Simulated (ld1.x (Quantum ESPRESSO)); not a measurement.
# Tantalum: generating and testing a PAW potential, part 2 of 2

Task: generate the file, and judge it by its errors in other configurations, its logarithmic derivatives, its ghosts and its cutoff.

ld1.x (Quantum ESPRESSO) 7.5; LDA (PZ), fully relativistic. Earlier steps stand in the parts before.

### 3 Configuration tests

Ta.test.in reads:

```
 &input
   title='Ta', zed=73., rel=2, dft='PZ', iswitch=2,
   config='[Xe] 4f14 5d3 6s2 6p0', rel_dist='average'
 /
 &test
   file_pseudo='Ta.UPF', nconf=8,
   configts(1)='5s2 5p6 5d3 6s2 6p0',
   configts(2)='5s2 5p6 5d3 6s1 6p0',
   configts(3)='5s2 5p6 5d3 6s0 6p0',
   configts(4)='5s2 5p6 5d2 6s0 6p0',
   configts(5)='5s2 5p6 5d3.5 6s1.5 6p0',
   configts(6)='5s2 5p6 5d3 6s1.5 6p0',
   configts(7)='5s2 5p6 5d3 6s1 6p1',
   configts(8)='5s2 5p6 5d3 6s0 6p1'
 /
```

The run is started by

```bash
$ ld1.x < Ta.test.in > Ta.test.out
```

Ta.test.out, the pseudopotential blocks:

```text
     ---------------------- Testing the pseudopotential ----------------------

     Ta
     dirac relativistic calculation

     atomic number is 73.00   valence charge is 13.00
     dft =SLA  PZ   NOGX NOGC   lsd =0 sic =0 latt =0  beta=0.20 tr2=1.0E-14
     mesh =1273 r(mesh) = 100.43799 xmin = -7.00 dx = 0.01250

     n l  j  nl             e AE (Ry)       e PS (Ry)    De AE-PS (Ry)
     1 0 0.5 5S   1( 2.00)       -5.36684       -5.36684        0.00000
     2 1 0.5 5P   1( 2.00)       -3.37458       -3.37458        0.00000
     2 1 1.5 5P   1( 4.00)       -2.72501       -2.72501        0.00000
     3 2 1.5 5D   1( 1.20)       -0.30505       -0.30505        0.00000
     3 2 2.5 5D   1( 1.80)       -0.26164       -0.26164        0.00000
     2 0 0.5 6S   1( 2.00)       -0.41323       -0.41323       -0.00000
     3 1 0.5 6P   1( 0.00)       -0.13421       -0.13420       -0.00001
     3 1 1.5 6P   1( 0.00)       -0.10014       -0.10014       -0.00000

     eps = 3.3E-16  iter =  4

     Etot =  -31233.308355 Ry,  -15616.654178 Ha, -424950.808698 eV
     Etotps =  -712.343520 Ry,    -356.171760 Ha,   -9691.927329 eV

     Ekin =     236.206492 Ry,     118.103246 Ha,    3213.753039 eV
     Encl =    -422.823242 Ry,    -211.411621 Ha,   -5752.803281 eV
     Ehrt =      90.299791 Ry,      45.149896 Ha,    1228.591251 eV
     Ecxc =    -616.026561 Ry,    -308.013280 Ha,   -8381.468339 eV
     (Ecc =      -1.963792 Ry,      -0.981896 Ha,     -26.718747 eV)

     ---------------------- End of pseudopotential test ----------------------

     ---------------------- Testing the pseudopotential ----------------------

     Ta
     [...]
     n l  j  nl             e AE (Ry)       e PS (Ry)    De AE-PS (Ry)
     1 0 0.5 5S   1( 2.00)       -5.90237       -5.90230       -0.00007
     2 1 0.5 5P   1( 2.00)       -3.91047       -3.91044       -0.00003
     2 1 1.5 5P   1( 4.00)       -3.26095       -3.26096        0.00001
     3 2 1.5 5D   1( 1.20)       -0.81946       -0.81955        0.00009
     3 2 2.5 5D   1( 1.80)       -0.77214       -0.77221        0.00007
     2 0 0.5 6S   1( 1.00)       -0.87541       -0.87545        0.00003
     3 1 0.5 6P   1( 0.00)       -0.53927       -0.53928        0.00001
     3 1 1.5 6P   1( 0.00)       -0.48374       -0.48375        0.00001

     eps = 4.5E-15  iter = 11

     Etot =  -31232.668630 Ry,  -15616.334315 Ha, -424942.104790 eV
     Etotps =  -711.703782 Ry,    -355.851891 Ha,   -9683.223258 eV
     dEtot_ae =       0.639725 Ry
     dEtot_ps =       0.639737 Ry,   Delta E=      -0.000012 Ry

     [...]
     ---------------------- End of pseudopotential test ----------------------

     ---------------------- Testing the pseudopotential ----------------------

     Ta
     [...]
     n l  j  nl             e AE (Ry)       e PS (Ry)    De AE-PS (Ry)
     1 0 0.5 5S   1( 2.00)       -6.51900       -6.51978        0.00078
     2 1 0.5 5P   1( 2.00)       -4.52619       -4.52690        0.00071
     2 1 1.5 5P   1( 4.00)       -3.87533       -3.87599        0.00067
     3 2 1.5 5D   1( 1.20)       -1.40015       -1.40067        0.00052
     3 2 2.5 5D   1( 1.80)       -1.34834       -1.34877        0.00043
     2 0 0.5 6S   1( 0.00)       -1.37925       -1.37944        0.00020
     3 1 0.5 6P   1( 0.00)       -0.98845       -0.98858        0.00013
     3 1 1.5 6P   1( 0.00)       -0.91171       -0.91182        0.00010

     eps = 4.6E-16  iter = 12

     Etot =  -31231.543514 Ry,  -15615.771757 Ha, -424926.796811 eV
     Etotps =  -710.578575 Ry,    -355.289288 Ha,   -9667.914037 eV
     dEtot_ae =       1.764841 Ry
     dEtot_ps =       1.764944 Ry,   Delta E=      -0.000103 Ry

     [...]
     ---------------------- End of pseudopotential test ----------------------

     ---------------------- Testing the pseudopotential ----------------------

     Ta
     [...]
     n l  j  nl             e AE (Ry)       e PS (Ry)    De AE-PS (Ry)
     1 0 0.5 5S   1( 2.00)       -7.43481       -7.44482        0.01001  !
     2 1 0.5 5P   1( 2.00)       -5.42992       -5.43838        0.00846  !
     2 1 1.5 5P   1( 4.00)       -4.76687       -4.77412        0.00725  !
     3 2 1.5 5D   1( 0.80)       -2.19976       -2.20405        0.00428
     3 2 2.5 5D   1( 1.20)       -2.13894       -2.14273        0.00379
     2 0 0.5 6S   1( 0.00)       -2.01661       -2.01826        0.00165
     3 1 0.5 6P   1( 0.00)       -1.55647       -1.55767        0.00120
     3 1 1.5 6P   1( 0.00)       -1.45229       -1.45332        0.00103

     eps = 1.6E-15  iter = 22

     Etot =  -31229.785561 Ry,  -15614.892781 Ha, -424902.878645 eV
     Etotps =  -708.818686 Ry,    -354.409343 Ha,   -9643.969524 eV
     dEtot_ae =       3.522794 Ry
     dEtot_ps =       3.524834 Ry,   Delta E=      -0.002040 Ry

     [...]
     ---------------------- End of pseudopotential test ----------------------

     ---------------------- Testing the pseudopotential ----------------------

     Ta
     [...]
     n l  j  nl             e AE (Ry)       e PS (Ry)    De AE-PS (Ry)
     1 0 0.5 5S   1( 2.00)       -5.30146       -5.30028       -0.00118
     2 1 0.5 5P   1( 2.00)       -3.31185       -3.31093       -0.00092
     2 1 1.5 5P   1( 4.00)       -2.66491       -2.66419       -0.00072
     3 2 1.5 5D   1( 1.40)       -0.26621       -0.26608       -0.00013
     3 2 2.5 5D   1( 2.10)       -0.22500       -0.22490       -0.00011
     2 0 0.5 6S   1( 1.50)       -0.39527       -0.39530        0.00003
     3 1 0.5 6P   1( 0.00)       -0.12557       -0.12560        0.00004
     3 1 1.5 6P   1( 0.00)       -0.09388       -0.09392        0.00004

     eps = 9.5E-15  iter = 10

     Etot =  -31233.236228 Ry,  -15616.618114 Ha, -424949.827358 eV
     Etotps =  -712.271346 Ry,    -356.135673 Ha,   -9690.945351 eV
     dEtot_ae =       0.072127 Ry
     dEtot_ps =       0.072174 Ry,   Delta E=      -0.000047 Ry

     [...]
     ---------------------- End of pseudopotential test ----------------------

     ---------------------- Testing the pseudopotential ----------------------

     Ta
     [...]
     n l  j  nl             e AE (Ry)       e PS (Ry)    De AE-PS (Ry)
     1 0 0.5 5S   1( 2.00)       -5.62296       -5.62283       -0.00014
     2 1 0.5 5P   1( 2.00)       -3.63103       -3.63094       -0.00010
     2 1 1.5 5P   1( 4.00)       -2.98165       -2.98159       -0.00006
     3 2 1.5 5D   1( 1.20)       -0.55251       -0.55253        0.00002
     3 2 2.5 5D   1( 1.80)       -0.50720       -0.50722        0.00001
     2 0 0.5 6S   1( 1.50)       -0.63743       -0.63744        0.00001
     3 1 0.5 6P   1( 0.00)       -0.32889       -0.32889       -0.00000
     3 1 1.5 6P   1( 0.00)       -0.28379       -0.28379        0.00000

     eps = 2.9E-15  iter =  9

     Etot =  -31233.046330 Ry,  -15616.523165 Ha, -424947.243658 eV
     Etotps =  -712.081494 Ry,    -356.040747 Ha,   -9688.362290 eV
     dEtot_ae =       0.262026 Ry
     dEtot_ps =       0.262026 Ry,   Delta E=       0.000000 Ry

     [...]
     ---------------------- End of pseudopotential test ----------------------

     ---------------------- Testing the pseudopotential ----------------------

     Ta
     [...]
     n l  j  nl             e AE (Ry)       e PS (Ry)    De AE-PS (Ry)
     1 0 0.5 5S   1( 2.00)       -5.47787       -5.47800        0.00013
     2 1 0.5 5P   1( 2.00)       -3.48545       -3.48557        0.00013
     2 1 1.5 5P   1( 4.00)       -2.83550       -2.83563        0.00013
     3 2 1.5 5D   1( 1.20)       -0.40158       -0.40167        0.00009
     3 2 2.5 5D   1( 1.80)       -0.35614       -0.35621        0.00007
     2 0 0.5 6S   1( 1.00)       -0.48522       -0.48523        0.00001
     3 1 0.5 6P   1( 0.33)       -0.19084       -0.19084       -0.00000
     3 1 1.5 6P   1( 0.67)       -0.15247       -0.15246       -0.00000

     eps = 8.2E-15  iter =  8

     Etot =  -31232.997940 Ry,  -15616.498970 Ha, -424946.585286 eV
     Etotps =  -712.033095 Ry,    -356.016548 Ha,   -9687.703787 eV
     dEtot_ae =       0.310415 Ry
     dEtot_ps =       0.310425 Ry,   Delta E=      -0.000010 Ry

     [...]
     ---------------------- End of pseudopotential test ----------------------

     ---------------------- Testing the pseudopotential ----------------------

     Ta
     [...]
     n l  j  nl             e AE (Ry)       e PS (Ry)    De AE-PS (Ry)
     1 0 0.5 5S   1( 2.00)       -6.00781       -6.00822        0.00040
     2 1 0.5 5P   1( 2.00)       -4.01521       -4.01559        0.00038
     2 1 1.5 5P   1( 4.00)       -3.36477       -3.36513        0.00036
     3 2 1.5 5D   1( 1.20)       -0.90813       -0.90842        0.00029
     3 2 2.5 5D   1( 1.80)       -0.85914       -0.85937        0.00023
     2 0 0.5 6S   1( 0.00)       -0.93976       -0.93984        0.00008
     3 1 0.5 6P   1( 0.33)       -0.59526       -0.59529        0.00003
     3 1 1.5 6P   1( 0.67)       -0.53746       -0.53748        0.00002

     eps = 1.9E-15  iter = 14

     Etot =  -31232.291021 Ry,  -15616.145510 Ha, -424936.967159 eV
     Etotps =  -711.326146 Ry,    -355.663073 Ha,   -9678.085251 eV
     dEtot_ae =       1.017334 Ry
     dEtot_ps =       1.017374 Ry,   Delta E=      -0.000040 Ry

     [...]
     ---------------------- End of pseudopotential test ----------------------
```

The tests as a table, with energies relative to 5s2 5p6 5d3 6s2 6p0.

```csv
valence configuration,charge,ΔE all-electron (eV),error AE − PS (meV)
5s2 5p6 5d3 6s1 6p0,+1,8.704,-0.2
5s2 5p6 5d3 6s0 6p0,+2,24.012,-1.4
5s2 5p6 5d2 6s0 6p0,+3,47.930,-28
5s2 5p6 5d3.5 6s1.5 6p0,0,0.981,-0.6
5s2 5p6 5d3 6s1.5 6p0,+0.5,3.565,0.0
5s2 5p6 5d3 6s1 6p1,0,4.223,-0.1
5s2 5p6 5d3 6s0 6p1,+1,13.842,-0.5
```

### 4 Does it scatter like the atom?

Taken from the files of the generation run. The phase is arctan(r·u′/u) with u = r·R, unwrapped, with energies in Ry. A pole is an energy at which the radial function vanishes at the test radius. The pseudo phase is shifted by a multiple of π to meet the all-electron one at the reference energy. Levels narrower than the energy grid can be missing from the poles. The last column is the largest difference on the grid between −1 and +1 Ry.

```tsv
channel	radius (bohr)	reference (Ry)	poles AE	poles PS	window around the reference with phases within 0.05 rad (Ry)	largest difference near zero (rad)
s	2.41	-0.41	-5.30, 3.67	-5.30, 3.69	the whole range	0.000
p1/2	2.41	-0.13	-3.21	-3.21	the whole range	0.000
p3/2	2.41	-0.10	-2.46	-2.46	the whole range	0.000
d3/2	2.41	-0.31	0.71	0.71	the whole range	0.001
d5/2	2.41	-0.26	0.83	0.83	the whole range	0.000
```

Phases (rad) along the scan:

| E (Ry) | d3/2 AE | d3/2 PS | p3/2 AE | p3/2 PS |
| --- | --- | --- | --- | --- |
| -7.00 | 1.409 | 1.409 | 1.397 | 1.397 |
| -6.48 | 1.403 | 1.402 | 1.387 | 1.387 |
| -5.96 | 1.395 | 1.394 | 1.376 | 1.376 |
| -5.44 | 1.386 | 1.385 | 1.362 | 1.362 |
| -4.92 | 1.375 | 1.374 | 1.343 | 1.343 |
| -4.40 | 1.362 | 1.361 | 1.315 | 1.315 |
| -3.88 | 1.346 | 1.345 | 1.265 | 1.265 |
| -3.36 | 1.325 | 1.325 | 1.124 | 1.124 |
| -2.84 | 1.297 | 1.296 | -0.842 | -0.842 |
| -2.32 | 1.256 | 1.255 | -1.630 | -1.630 |
| -1.80 | 1.188 | 1.187 | -1.737 | -1.737 |
| -1.28 | 1.044 | 1.043 | -1.799 | -1.799 |
| -0.76 | 0.557 | 0.556 | -1.859 | -1.859 |
| -0.24 | -0.927 | -0.927 | -1.935 | -1.935 |
| 0.28 | -1.433 | -1.433 | -2.050 | -2.050 |
| 0.80 | -1.591 | -1.591 | -2.264 | -2.264 |
| 1.32 | -1.680 | -1.681 | -2.742 | -2.741 |
| 1.84 | -1.754 | -1.755 | -3.576 | -3.573 |
| 2.36 | -1.836 | -1.837 | -4.129 | -4.126 |
| 2.88 | -1.953 | -1.953 | -4.371 | -4.369 |
| 3.40 | -2.167 | -2.167 | -4.495 | -4.493 |
| 3.92 | -2.685 | -2.686 | -4.570 | -4.568 |
| 4.44 | -3.634 | -3.639 | -4.621 | -4.619 |
| 4.96 | -4.176 | -4.181 | -4.660 | -4.657 |

### 5 Results

This closing draws on all 2 parts.

| quantity | value |
| --- | --- |
| cutoffs | not determined |
| bound ghosts | not determined |
| largest test error (AE − PS) | -28 meV, for 5s2 5p6 5d2 6s0 6p0 |
| largest phase difference near zero energy, channels read | 0.001 rad |
| density cutoff estimated by the generator | 198 Ry |

What this shows: The worst unpolarised test, 5s2 5p6 5d2 6s0 6p0, is off by 28 meV on 47.9 eV; by total energies transferability rates as fair. That test lies far up in energy; among those under 40 eV, nearer to bonding, the largest error is 1.4 meV. Ghosts could not be judged. Near zero energy the phases of the channels with partial waves agree within 0.001 rad. 

Run time: the calculation behind this took 4.2 s on one thread (processor not recorded).
